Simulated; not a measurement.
**Cs2Ba2H: one candidate of a structure search**

The task: take a trial cell of Cs2Ba2H to zero force and stress.

Computed with an electronic-structure code (DFT PBE, scalar-relativistic, plane waves, PAW, unless a step's input says otherwise).

### 1 The structure to begin with

The structure is hexagonal, space group P6/mmm (No. 191). The conventional cell has a = 5.818 Å, b = 5.818 Å, c = 6.112 Å, α = 90.00°, β = 90.00°, γ = 120.00°. Around Cs (site symmetry -6m2) lie 2 Ba at 3.06 Å and 3 Cs at 3.36 Å. Ba (site symmetry -6m2) is surrounded by 2 Cs at 3.06 Å and 3 H at 3.36 Å and 3 Ba at 3.36 Å. H (site symmetry 6/mmm) has 6 Ba at 3.36 Å as nearest neighbours.

Coordinates:

```cif
data_structure
_symmetry_space_group_name_H-M 'P6/mmm'
_symmetry_Int_Tables_number 191
_cell_length_a 5.8185
_cell_length_b 5.8185
_cell_length_c 6.1115
_cell_angle_alpha 90.000
_cell_angle_beta 90.000
_cell_angle_gamma 120.000
_cell_volume 179.18
loop_
_atom_site_label
_atom_site_type_symbol
_atom_site_symmetry_multiplicity
_atom_site_Wyckoff_symbol
_atom_site_fract_x
_atom_site_fract_y
_atom_site_fract_z
_atom_site_occupancy
Cs1 Cs 2 d 0.33333 0.66667 0.50000 1
Ba1 Ba 2 c 0.33333 0.66667 0.00000 1
H1 H 1 a 0.00000 0.00000 0.00000 1
```

The cell is invented: random cell by space group and Wyckoff sites (P6/mmm, No. 191). Its size is a rough estimate.

### 2 Probe: one point on a coarse mesh

input.yaml

```yaml
crystal:
  lattice:
    - [5.81846246, 0.0, 0.0]
    - [-2.90923123, 5.03893631, 0.0]
    - [0.0, 0.0, 6.11153956]
  atoms:
    - { symbol: Cs, position: [0.33333333, 0.66666667, 0.5] }
    - { symbol: Cs, position: [0.66666667, 0.33333333, 0.5] }
    - { symbol: Ba, position: [0.33333333, 0.66666667, 0.0] }
    - { symbol: Ba, position: [0.66666667, 0.33333333, 0.0] }
    - { symbol: H, position: [0.0, 0.0, 0.0] }
basis:
  ecutwfc: 420
kpoints:
  mp_grid: { grid: [3, 3, 4] }
hamiltonian:
  xc: pbe
scf:
  occupations: { method: gaussian, width: 0.1 }
  lower_state_search: "off"
output:
  forces: true
  stress: true
  eigenvalues: true
```

Started as:

```console
$ dft run input.yaml --threads 1 --pin off --max-ram 2048MiB --backend cpu --events-out ev --progress --plain --runs-dir out
```

Standard output, shortened:

```text
[...]
SCF converged after 7 iterations
Free energy (F): -23251.051412 eV
[...]
E sigma→0 (E₀):  -23251.043419 eV
Entropy (-TS):   -0.015986 eV (-3.197 meV/atom)
Fermi energy:    8.731324 eV
[...]
--- Forces (eV/Å), atoms counted from 1 ---
  atom   1  Cs     0.00000000     0.00000000     0.00000000
  atom   2  Cs    -0.00000000    -0.00000000    -0.00000000
  atom   3  Ba     0.00000000     0.00000000    -0.00000000
  atom   4  Ba     0.00000000    -0.00000000     0.00000000
  atom   5  H     -0.00000000    -0.00000000     0.00000000
[...]
--- Stress (GPa, compression-positive) ---
        2.559029       0.000000       0.000000
        0.000000       2.559029      -0.000000
        0.000000      -0.000000      13.618942
  P = ⅓ Tr σ = 6.2457 GPa (62.457 kbar)
--- Band table (eV; the first three rows and the last of 9) ---
  k-point 0: bands = ["-20.5574", "-20.0768", "-15.7750", "-15.0503", "-7.0315", "-6.4330", "-6.3710", "-6.3710", "-4.8668", "-4.8668", "-3.2320", "-3.2320", "-1.3687", "-1.3359", "-1.3359", "-0.8237", "5.1342", "7.2870", "7.2870", "8.6549", "9.0604", "9.6174", "9.6174", "9.8131", "9.8131"]
[...]
```

It took 3.2 s on 1 thread of Arm Neoverse V1, shared host; peak memory 0.4 GiB.

From the probe: pressure 6.2 GPa, largest force 0.00 eV/Å, gap on this mesh none (metal). A cheap, loose relaxation comes first.

### 3 A loose first relaxation

Changes to input.yaml since step 2:

```diff
@@ -24 +24,6 @@
   eigenvalues: true
+relax:
+  adjacent_minimum: "off"
+  f_tol: 0.04
+  max_steps: 70
+  cell: { stress_tol: 0.4 }
```

Started as:

```console
$ dft run input.yaml --threads 1 --pin off --max-ram 2048MiB --backend cpu --events-out ev --progress --plain --runs-dir out
```

Standard output:

```text
Warning: RAYON_NUM_THREADS=1 ignored (pool sized by the plan → 1); use --threads N
Engine: dft, aarch64-unknown-linux-gnu
Pseudopotentials: kind: paw
Pseudopotential: Cs, paw, valence charge 9, recommended cutoff 420 eV (normal), Cs.paw
Pseudopotential: Ba, paw, valence charge 10, recommended cutoff 420 eV (normal), Ba.paw
Pseudopotential: H, paw, valence charge 1, recommended cutoff 420 eV (normal), H.paw
Functional definition: PBE
  parameter kappa = 0.804
  parameter beta = 0.06672455060314922
  exchange = pbe_x(kappa = kappa, mu = beta*pi^2/3)
  correlation = pbe_c(beta = beta)
Crystal: 5 atoms, lattice volume = 179.183 Å³
Basis set: ecut = 420 eV, 3489 PW (Γ), exchange–correlation on 80×80×90 points (8 copies of the dense FFT grid, shifted against one another)
Bands: 25, of which v1, the nominal top of the filled ones, is band 20 counted from 1 (19 counted from 0)
Symmetry: 24 space group operations
Space group: P6/mmm (ITA 191), of the structure as read, at distance tolerance 5.6e-5 Å
k-points: 9 of 36
Non-local potential: Cs, projectors of the file, l = 0: 3, l = 1: 2, l = 2: 2, l = 3: 2
Non-local potential: Ba, projectors of the file, l = 0: 3, l = 1: 2, l = 2: 2, l = 3: 2
Non-local potential: H, projectors of the file, l = 0: 2, l = 1: 1
PAW form: soft (Blöchl's): semilocal exchange-correlation on the pseudo side does not see the compensation charge
PAW one-centre angular grid: Cs, 194 points (default); XC on 64 Gauss nodes
PAW one-centre angular grid: Ba, 194 points (default); XC on 64 Gauss nodes
PAW one-centre angular grid: H, 110 points (default); XC on 64 Gauss nodes
Initial density: superposition of atomic densities (neutral atoms: chi_scale 0, normalization atom), corrected by the library's trained network
Initial wavefunctions: pseudopotential atomic-orbital guess
Functional: x = pbe(κ = 0.804, μ = 0.2195149727645171), c = pbe(β = 0.06672455060314922)
SCF iter   1: F=—  HF=-23251.259298 eV  |F-HF|=—  |Δ(HF+E_count)|=         —  Δρ=1.21e-2  dr2=1.17e0  ethr=1.77e-3  ⟨swp⟩=11.4  Hψ=1494  notcnv=0
preconditioner: auto → LDOS  [insulator: Δε(μ)=0.148 eV  Ē_g=11.167 eV  σ=0.100 eV  W_gap=0.65  n_scr=22 (ndim 8)  ℏωp=15.4 eV  f_vac=0.021  D(μ)=4.72/eV (n_scr^D=28)  ε∞_Penn≈2.9  β→1.0]
SCF iter   2: F=—  HF=-23251.042601 eV  |F-HF|=—  |Δ(HF+E_count)|=   2.17e-1  Δρ=4.71e-3  dr2=3.84e-2  ethr=1.77e-3  ⟨swp⟩=3.1  Hψ=454  notcnv=0  defer=3
preconditioner: auto → Resta (q_TF=auto, 2.116 Å⁻¹)  ε∞=3.0  [insulator: Δε(μ)=0.129 eV  Ē_g=10.903 eV  σ=0.100 eV  W_gap=0.63  n_scr=22 (ndim 8)  ℏωp=15.3 eV  f_vac=0.001  D(μ)=3.40/eV (n_scr^D=20)  ε∞_Penn≈3.0  β→0.5]
SCF iter   3: F=—  HF=-23251.049279 eV  |F-HF|=—  |Δ(HF+E_count)|=   6.68e-3  Δρ=1.69e-3  dr2=6.46e-3  ethr=9.85e-5  ⟨swp⟩=2.0  Hψ=361  notcnv=0  defer=3
SCF iter   4: F=—  HF=-23251.051467 eV  |F-HF|=—  |Δ(HF+E_count)|=   2.19e-3  Δρ=4.55e-4  dr2=5.46e-4  ethr=1.66e-5  ⟨swp⟩=2.0  Hψ=268  notcnv=0  defer=3
SCF iter   5: F=—  HF=-23251.051430 eV  |F-HF|=—  |Δ(HF+E_count)|=   3.67e-5  Δρ=9.62e-5  dr2=2.66e-5  ethr=1.40e-6  ⟨swp⟩=2.0  Hψ=255  notcnv=0  defer=3
SCF iter   6: F=—  HF=-23251.051412 eV  |F-HF|=—  |Δ(HF+E_count)|=   1.88e-5  Δρ=2.36e-5  dr2=1.65e-6  ethr=6.83e-8  ⟨swp⟩=2.1  Hψ=390  notcnv=0  defer=3
SCF iter   7: F=-23251.051412 eV  HF=-23251.051412 eV  |F-HF|=6.62e-8  |Δ(HF+E_count)|=   6.43e-7  Δρ=5.12e-6  dr2=7.82e-8  ethr=2.56e-10  ⟨swp⟩=7.3  Hψ=1218  notcnv=0
SCF 1 converged in 7 iterations: F = -23251.051412 eV  dr2 = 7.82e-8
relax step   1: F+E_penalty+E_count = -23251.05141223 eV  Δ(F+E_penalty+E_count) = +0.000e0 eV  max|allowed force component| = 6.447e-18 eV/Å  Δτ_max = 0.0000 Å  P = +6.246 GPa  Ω = 179.183 Å³  (7 SCF iters, dr2 threshold 1.00e-7 eV, accepted)
Crystal: 5 atoms, lattice volume = 191.690 Å³
Basis set: ecut = 420 eV, 3753 PW (Γ), exchange–correlation on 80×80×90 points (8 copies of the dense FFT grid, shifted against one another)
Initial density: handed on by an earlier stage of this run
Initial wavefunctions: those handed on with the density
iter 1 solved again at ethr=3.18e-4 eV; its pass at ethr=3.10e-3 eV (dr2=1.24e-1 eV) is discarded
SCF iter   1: F=—  HF=-23251.724991 eV  |F-HF|=—  |Δ(HF+E_count)|=         —  Δρ=4.09e-3  dr2=1.27e-1  ethr=3.18e-4  ⟨swp⟩=1.7  Hψ=1469  notcnv=0
preconditioner: auto → Kerker (q_TF=auto, 2.092 Å⁻¹)  [metal: Δε(μ)=0.112 eV  Ē_g=2.134 eV  σ=0.100 eV  W_gap=0.46  n_scr=22 (ndim 8)  ℏωp=7.1 eV  f_vac=0.000  D(μ)=3.00/eV (n_scr^D=20)]
SCF iter   2: F=—  HF=-23251.705708 eV  |F-HF|=—  |Δ(HF+E_count)|=   1.93e-2  Δρ=2.27e-3  dr2=4.07e-2  ethr=3.18e-4  ⟨swp⟩=1.0  Hψ=225  notcnv=0
preconditioner: auto → Resta (q_TF=auto, 2.092 Å⁻¹)  ε∞=11.8  [insulator: Δε(μ)=0.153 eV  Ē_g=2.155 eV  σ=0.100 eV  W_gap=0.61  n_scr=22 (ndim 8)  ℏωp=7.1 eV  f_vac=0.000  D(μ)=2.95/eV (n_scr^D=20)  ε∞_Penn≈11.8]
SCF iter   3: F=—  HF=-23251.697463 eV  |F-HF|=—  |Δ(HF+E_count)|=   8.25e-3  Δρ=3.55e-4  dr2=4.76e-4  ethr=1.04e-4  ⟨swp⟩=2.4  Hψ=329  notcnv=0
SCF iter   4: F=—  HF=-23251.697556 eV  |F-HF|=—  |Δ(HF+E_count)|=   9.27e-5  Δρ=1.27e-4  dr2=1.00e-4  ethr=1.22e-6  ⟨swp⟩=2.0  Hψ=381  notcnv=0
SCF iter   5: F=—  HF=-23251.697548 eV  |F-HF|=—  |Δ(HF+E_count)|=   8.49e-6  Δρ=5.04e-5  dr2=1.07e-5  ethr=2.57e-7  ⟨swp⟩=2.2  Hψ=353  notcnv=0
SCF iter   6: F=—  HF=-23251.697549 eV  |F-HF|=—  |Δ(HF+E_count)|=   9.35e-7  Δρ=1.44e-5  dr2=9.79e-7  ethr=2.75e-8  ⟨swp⟩=2.3  Hψ=375  notcnv=0
SCF iter   7: F=-23251.697549 eV  HF=-23251.697549 eV  |F-HF|=6.73e-8  |Δ(HF+E_count)|=   6.15e-7  Δρ=4.34e-6  dr2=7.79e-8  ethr=1.28e-9  ⟨swp⟩=7.6  Hψ=1193  notcnv=0
SCF 2 converged in 7 iterations: F = -23251.697549 eV  dr2 = 7.79e-8
relax step   2: F+E_penalty+E_count = -23251.69754932 eV  Δ(F+E_penalty+E_count) = -6.461e-1 eV  max|allowed force component| = 4.048e-17 eV/Å  Δτ_max = 0.0000 Å  P = +4.210 GPa  Ω = 191.690 Å³  energy of the carried Pulay correction = -7.436e-4 eV  (7 SCF iters, dr2 threshold 5.00e-7 eV, accepted)
Crystal: 5 atoms, lattice volume = 207.762 Å³
Basis set: ecut = 420 eV, 3995 PW (Γ), exchange–correlation on 80×80×90 points (8 copies of the dense FFT grid, shifted against one another)
iter 1 solved again at ethr=3.32e-4 eV; its pass at ethr=3.10e-3 eV (dr2=1.30e-1 eV) is discarded
SCF iter   1: F=—  HF=-23252.200068 eV  |F-HF|=—  |Δ(HF+E_count)|=         —  Δρ=3.77e-3  dr2=1.32e-1  ethr=3.32e-4  ⟨swp⟩=1.8  Hψ=1580  notcnv=0
preconditioner: auto → Kerker (q_TF=auto, 2.064 Å⁻¹)  [metal: Δε(μ)=0.059 eV  Ē_g=1.988 eV  σ=0.100 eV  W_gap=0.31  n_scr=22 (ndim 8)  ℏωp=6.8 eV  f_vac=0.001  D(μ)=4.54/eV (n_scr^D=22)]
SCF iter   2: F=—  HF=-23252.182064 eV  |F-HF|=—  |Δ(HF+E_count)|=   1.80e-2  Δρ=2.15e-3  dr2=4.68e-2  ethr=3.32e-4  ⟨swp⟩=1.7  Hψ=278  notcnv=0
SCF iter   3: F=—  HF=-23252.172119 eV  |F-HF|=—  |Δ(HF+E_count)|=   9.94e-3  Δρ=3.89e-4  dr2=1.85e-3  ethr=1.20e-4  ⟨swp⟩=1.9  Hψ=301  notcnv=0
SCF iter   4: F=—  HF=-23252.171967 eV  |F-HF|=—  |Δ(HF+E_count)|=   1.52e-4  Δρ=1.75e-4  dr2=1.37e-4  ethr=4.75e-6  ⟨swp⟩=2.1  Hψ=343  notcnv=0
SCF iter   5: F=—  HF=-23252.171928 eV  |F-HF|=—  |Δ(HF+E_count)|=   3.92e-5  Δρ=5.78e-5  dr2=1.88e-5  ethr=3.53e-7  ⟨swp⟩=2.1  Hψ=385  notcnv=0
SCF iter   6: F=—  HF=-23252.171930 eV  |F-HF|=—  |Δ(HF+E_count)|=   2.33e-6  Δρ=2.22e-5  dr2=4.49e-6  ethr=4.83e-8  ⟨swp⟩=2.3  Hψ=361  notcnv=0
SCF iter   7: F=-23252.171931 eV  HF=-23252.171931 eV  |F-HF|=2.57e-7  |Δ(HF+E_count)|=   7.91e-7  Δρ=8.11e-6  dr2=2.58e-7  ethr=1.28e-9  ⟨swp⟩=7.2  Hψ=1466  notcnv=0
SCF 3 converged in 7 iterations: F = -23252.171931 eV  dr2 = 2.58e-7
relax step   3: F+E_penalty+E_count = -23252.17193126 eV  Δ(F+E_penalty+E_count) = -4.744e-1 eV  max|allowed force component| = 5.407e-17 eV/Å  Δτ_max = 0.0000 Å  P = +3.005 GPa  Ω = 207.762 Å³  energy of the carried Pulay correction = -1.627e-3 eV  (7 SCF iters, dr2 threshold 5.00e-7 eV, accepted)
[... from here on, the SCF cycles and remarks between the steps are left out ...]
relax step   4: F+E_penalty+E_count = -23252.51208670 eV  Δ(F+E_penalty+E_count) = -3.402e-1 eV  max|allowed force component| = 7.112e-17 eV/Å  Δτ_max = 0.0000 Å  P = +1.890 GPa  Ω = 223.929 Å³  energy of the carried Pulay correction = -2.447e-3 eV  (8 SCF iters, dr2 threshold 5.00e-7 eV, accepted)
relax step   5: F+E_penalty+E_count = -23252.72297290 eV  Δ(F+E_penalty+E_count) = -2.109e-1 eV  max|allowed force component| = 1.116e-17 eV/Å  Δτ_max = 0.0000 Å  P = +1.182 GPa  Ω = 239.772 Å³  energy of the carried Pulay correction = -3.190e-3 eV  (7 SCF iters, dr2 threshold 5.00e-7 eV, accepted)
relax step   6: F+E_penalty+E_count = -23252.87454138 eV  Δ(F+E_penalty+E_count) = -1.516e-1 eV  max|allowed force component| = 1.869e-16 eV/Å  Δτ_max = 0.0000 Å  P = +0.476 GPa  Ω = 272.844 Å³  energy of the carried Pulay correction = -4.571e-3 eV  (7 SCF iters, dr2 threshold 5.00e-7 eV, accepted)
relax step   7: F+E_penalty+E_count = -23252.93129452 eV  Δ(F+E_penalty+E_count) = -5.675e-2 eV  max|allowed force component| = 3.143e-17 eV/Å  Δτ_max = 0.0000 Å  P = +0.057 GPa  Ω = 290.969 Å³  energy of the carried Pulay correction = -5.252e-3 eV  (7 SCF iters, dr2 threshold 5.00e-7 eV, accepted)
relax step   8: F+E_penalty+E_count = -23252.93712764 eV  Δ(F+E_penalty+E_count) = -5.833e-3 eV  max|allowed force component| = 7.312e-17 eV/Å  Δτ_max = 0.0000 Å  P = +0.004 GPa  Ω = 293.099 Å³  energy of the carried Pulay correction = -5.331e-3 eV  (7 SCF iters, accepted)
relax step   9: F+E_penalty+E_count = -23253.02743414 eV  Δ(F+E_penalty+E_count) = -9.031e-2 eV  max|allowed force component| = 2.325e-17 eV/Å  Δτ_max = 0.0000 Å  P = +0.306 GPa  Ω = 293.099 Å³  stress off target by 7.00e-1 GPa  SCF on the basis re-selected at this cell (its energy is not comparable with the rows above)  (7 SCF iters)
relax step  10: F+E_penalty+E_count = -23253.06073722 eV  Δ(F+E_penalty+E_count) = -3.330e-2 eV  max|allowed force component| = 8.558e-17 eV/Å  Δτ_max = 0.0000 Å  P = +0.239 GPa  Ω = 307.211 Å³  energy of the carried Pulay correction = -6.086e-4 eV  (6 SCF iters, dr2 threshold 5.00e-7 eV, accepted)
relax step  11: F+E_penalty+E_count = -23253.08611876 eV  Δ(F+E_penalty+E_count) = -2.538e-2 eV  max|allowed force component| = 1.665e-17 eV/Å  Δτ_max = 0.0000 Å  P = +0.072 GPa  Ω = 331.159 Å³  energy of the carried Pulay correction = -2.038e-3 eV  (9 SCF iters, accepted)
relax step  12: F+E_penalty+E_count = -23253.08945736 eV  Δ(F+E_penalty+E_count) = -3.339e-3 eV  max|allowed force component| = 7.413e-17 eV/Å  Δτ_max = 0.0000 Å  P = +0.026 GPa  Ω = 343.060 Å³  energy of the carried Pulay correction = -2.955e-3 eV  (9 SCF iters, accepted)
Basis set: ecut = 420 eV, 6773 PW (Γ), exchange–correlation on 96×96×120 points (8 copies of the dense FFT grid, shifted against one another)
iter 1 solved again at ethr=6.32e-6 eV; its pass at ethr=3.10e-3 eV (dr2=2.47e-3 eV) is discarded
SCF iter   1: F=—  HF=-23253.091477 eV  |F-HF|=—  |Δ(HF+E_count)|=         —  Δρ=1.27e-4  dr2=7.52e-6  ethr=6.32e-6  ⟨swp⟩=3.7  Hψ=1974  notcnv=0
eigensolver tolerance schedule: the retry pair's looser diagonalisation over-reported the residual by 326.94 of it (diagonalisation noise at 2.01 of the residual, at the tolerance the schedule requests for it); recorded, not acted on — ethr = c·dr2/N_el stays at c = 1.0e-1
preconditioner: auto → LDOS  [metal: Δε(μ)=0.045 eV  Ē_g=1.510 eV  σ=0.100 eV  W_gap=0.25  n_scr=40 (ndim 8)  ℏωp=5.3 eV  f_vac=0.011  D(μ)=8.40/eV (n_scr^D=52)  β→1.0]
SCF iter   2: F=—  HF=-23253.092396 eV  |F-HF|=—  |Δ(HF+E_count)|=   9.19e-4  Δρ=5.31e-6  dr2=1.11e-7  ethr=1.93e-8  ⟨swp⟩=2.9  Hψ=456  notcnv=0
SCF iter   3: F=—  HF=-23253.092332 eV  |F-HF|=—  |Δ(HF+E_count)|=   6.37e-5  Δρ=1.21e-6  dr2=1.30e-8  ethr=8.21e-12  ⟨swp⟩=10.6  Hψ=1476  notcnv=0
SCF iter   4: F=-23253.092332 eV  HF=-23253.092332 eV  |F-HF|=2.15e-10  |Δ(HF+E_count)|=   6.81e-9  Δρ=5.01e-7  dr2=2.00e-9  ethr=8.21e-12  ⟨swp⟩=5.2  Hψ=895  notcnv=0
SCF 13 converged in 4 iterations: F = -23253.092332 eV  dr2 = 2.00e-9
relax step  13: F+E_penalty+E_count = -23253.09233218 eV  Δ(F+E_penalty+E_count) = -2.875e-3 eV  max|allowed force component| = 7.714e-17 eV/Å  Δτ_max = 0.0000 Å  P = +0.027 GPa  Ω = 343.060 Å³  stress off target by 5.58e-2 GPa  SCF on the basis re-selected at this cell (its energy is not comparable with the rows above)  (4 SCF iters)
basis re-selected at this cell: Δ(F+E_penalty+E_count) = -2.875e-3 eV, ΔP = +0.001 GPa vs the last step (what re-selecting the basis moved, of the pressure what is left beyond the Pulay correction that the steps carried, after the strain that the cell walked since its last selection, with what the two solves' SCF thresholds leave and, on support functions, any second-order correction that the steps lacked; it is no measure of the basis error at this ecutwfc). The dense FFT grid was sized anew with the basis: this SCF ran on 48×48×60 points, the steps before it on 45×45×54, so part of this shift can come from that change (see relax.cell in the input reference). This SCF's stress stands 5.58e-2 GPa from its target on what of the cell is left free (relax.cell.stress_tol is 4.00e-1 GPa) and its largest allowed force component is 7.71e-17 eV/Å (relax.f_tol is 4.00e-2 eV/Å): within both
SCF converged after 4 iterations
Free energy (F): -23253.092332 eV
Harris-Foulkes:  -23253.092332 eV  (|F-HF|=2.15e-10)
Internal energy: -23253.050320 eV  (E = F + TS)
E sigma→0 (E₀):  -23253.071326 eV
Entropy (-TS):   -0.042012 eV (-8.402 meV/atom)
Fermi energy:    3.673395 eV
--- Per-component energies (eV) ---
  E_band       = -387.637910
  E_kinetic    = 626.521104
  E_local      = -1759.806095  (includes V_loc(G=0)·N_el)
  E_nonlocal   = 176.104280
  E_hartree    = 604.912795
  E_xc         = -686.786710
  E_vxc        = -526.669811  (∫ρ·V_xc dr)
  E_paw        = -20585.598538  (= ΣΔE_a)
  E_vpaw       = -113.612567  (= ΣTr[D̂ρ^β])
  E_aug_tail   = -0.000928  (compensation charges beyond the density's cutoff)
  E_ewald      = -1628.396228
  E_smearing   = -0.042012  (= −TS)
  E_closure    = 0.000000  (closes the sum)
  Σ components = -23253.092332   (vs F -23253.092332, Δ=0.00e0)
--- Forces (eV/Å), atoms counted from 1 ---
  atom   1  Cs    -0.00000000     0.00000000     0.00000000
  atom   2  Cs     0.00000000    -0.00000000    -0.00000000
  atom   3  Ba    -0.00000000     0.00000000     0.00000000
  atom   4  Ba     0.00000000    -0.00000000    -0.00000000
  atom   5  H     -0.00000000     0.00000000     0.00000000
  max |Σ_I F_I| component: 9.25e-18 eV/Å
--- Stress (GPa, compression-positive) ---
        0.012766      -0.000000       0.000000
       -0.000000       0.012766       0.000000
        0.000000       0.000000       0.055765
  P = ⅓ Tr σ = 0.0271 GPa (0.271 kbar)
--- Band table (eV; the first three rows and the last of 9) ---
  k-point 0: bands = ["-25.9834", "-25.8824", "-20.5539", "-20.3693", "-11.3802", "-11.3802", "-11.1451", "-11.0027", "-10.8755", "-10.8755", "-7.7454", "-7.7454", "-7.3240", "-7.0695", "-6.9706", "-6.9706", "1.0012", "2.6164", "3.7780", "3.7780", "4.0377", "4.3807", "4.5782", "4.5782", "4.5920"]
  k-point 1: bands = ["-25.9834", "-25.8824", "-20.5540", "-20.3694", "-11.3802", "-11.3802", "-11.1418", "-11.0002", "-10.8755", "-10.8755", "-7.7457", "-7.7457", "-7.3355", "-7.0777", "-6.9707", "-6.9707", "1.0777", "2.6192", "3.7622", "3.9199", "3.9199", "4.5997", "4.5997", "4.6200", "4.7263"]
  k-point 2: bands = ["-25.9834", "-25.8824", "-20.5541", "-20.3695", "-11.3802", "-11.3802", "-11.1384", "-10.9977", "-10.8755", "-10.8755", "-7.7459", "-7.7459", "-7.3470", "-7.0858", "-6.9708", "-6.9708", "1.1599", "2.6053", "3.6442", "4.1661", "4.1661", "4.5865", "4.5865", "4.6241", "4.6241"]
  k-point 8: bands = ["-25.9333", "-25.9333", "-20.4632", "-20.4632", "-11.4410", "-11.1326", "-11.1326", "-11.0686", "-11.0686", "-10.8064", "-7.8544", "-7.3683", "-7.3683", "-7.2184", "-7.2184", "-6.8355", "1.6798", "3.4120", "3.4120", "3.4443", "3.7851", "3.7851", "4.0962", "4.3345", "4.6273"]
--- Relaxed structure (11 steps of the walk, 11 accepted, 2 SCFs on fresh bases) ---
  F+E_penalty+E_count = -23253.09233218 eV   max|allowed force component| = 7.714e-17 eV/Å   (the final SCF, on the basis selected at the relaxed cell)
  cell:  # Å, volume = 343.0600 Å³
    - [6.747802733629966, -7.486979897921601e-33, -6.625645927364249e-34]
    - [-3.373901366814983, 5.84376858704963, -1.4761806758489662e-33]
    - [-1.3918762023184987e-34, -2.1922050186516356e-33, 8.699909026415103]
  atoms:
    - { symbol: Cs, position: [0.33333333333333337, 0.6666666666666667, 0.5] }
    - { symbol: Cs, position: [0.6666666666666667, 0.33333333333333337, 0.5] }
    - { symbol: Ba, position: [0.33333333333333337, 0.6666666666666667, 1.8382587941979794e-35] }
    - { symbol: Ba, position: [0.6666666666666667, 0.33333333333333337, -1.8382587941979815e-35] }
    - { symbol: H, position: [2.5920586558060845e-34, 1.9954527387102206e-34, 0.0] }
```

Run time: 57 s. Hardware: 1 thread of Arm Neoverse V1, shared host; peak memory 0.53 GiB.

Step by step:

```
step  E - E(step 1) (eV/cell)  largest force component (eV/Å)  pressure (GPa)  volume (Å³)
   1                   0.0000                          0.0000            6.25       179.18
   2                  -0.6461                          0.0000            4.21       191.69
   3                  -1.1205                          0.0000            3.00       207.76
   4                  -1.4607                          0.0000            1.89       223.93
   5                  -1.6716                          0.0000            1.18       239.77
   6                  -1.8231                          0.0000            0.48       272.84
   7                  -1.8799                          0.0000            0.06       290.97
   8                  -1.8857                          0.0000            0.00       293.10
   9                  -1.9760                          0.0000            0.31       293.10
  10                  -2.0093                          0.0000            0.24       307.21
  11                  -2.0347                          0.0000            0.07       331.16
  12                  -2.0380                          0.0000            0.03       343.06
  13                  -2.0409                          0.0000            0.03       343.06
```

Step 1 is the start. Steps 9, 13 each repeat the geometry before them on a plane-wave basis chosen anew, so the energy can jump there without any move.

|  | before | after | change |
| --- | --- | --- | --- |
| a (Å) | 5.818 | 6.748 | +16.0 % |
| b (Å) | 5.818 | 6.748 | +16.0 % |
| c (Å) | 6.112 | 8.700 | +42.4 % |
| volume (Å³/atom) | 35.84 | 68.61 | +91.5 % |
| shortest distance (Å) | 3.056 | 3.896 | +27.5 % |
| space group (0.01 Å) | P6/mmm | P6/mmm | same |

The run keeps the 24 symmetry operations of the start, so it could not have lowered the symmetry.

[end of part 1 of 3]
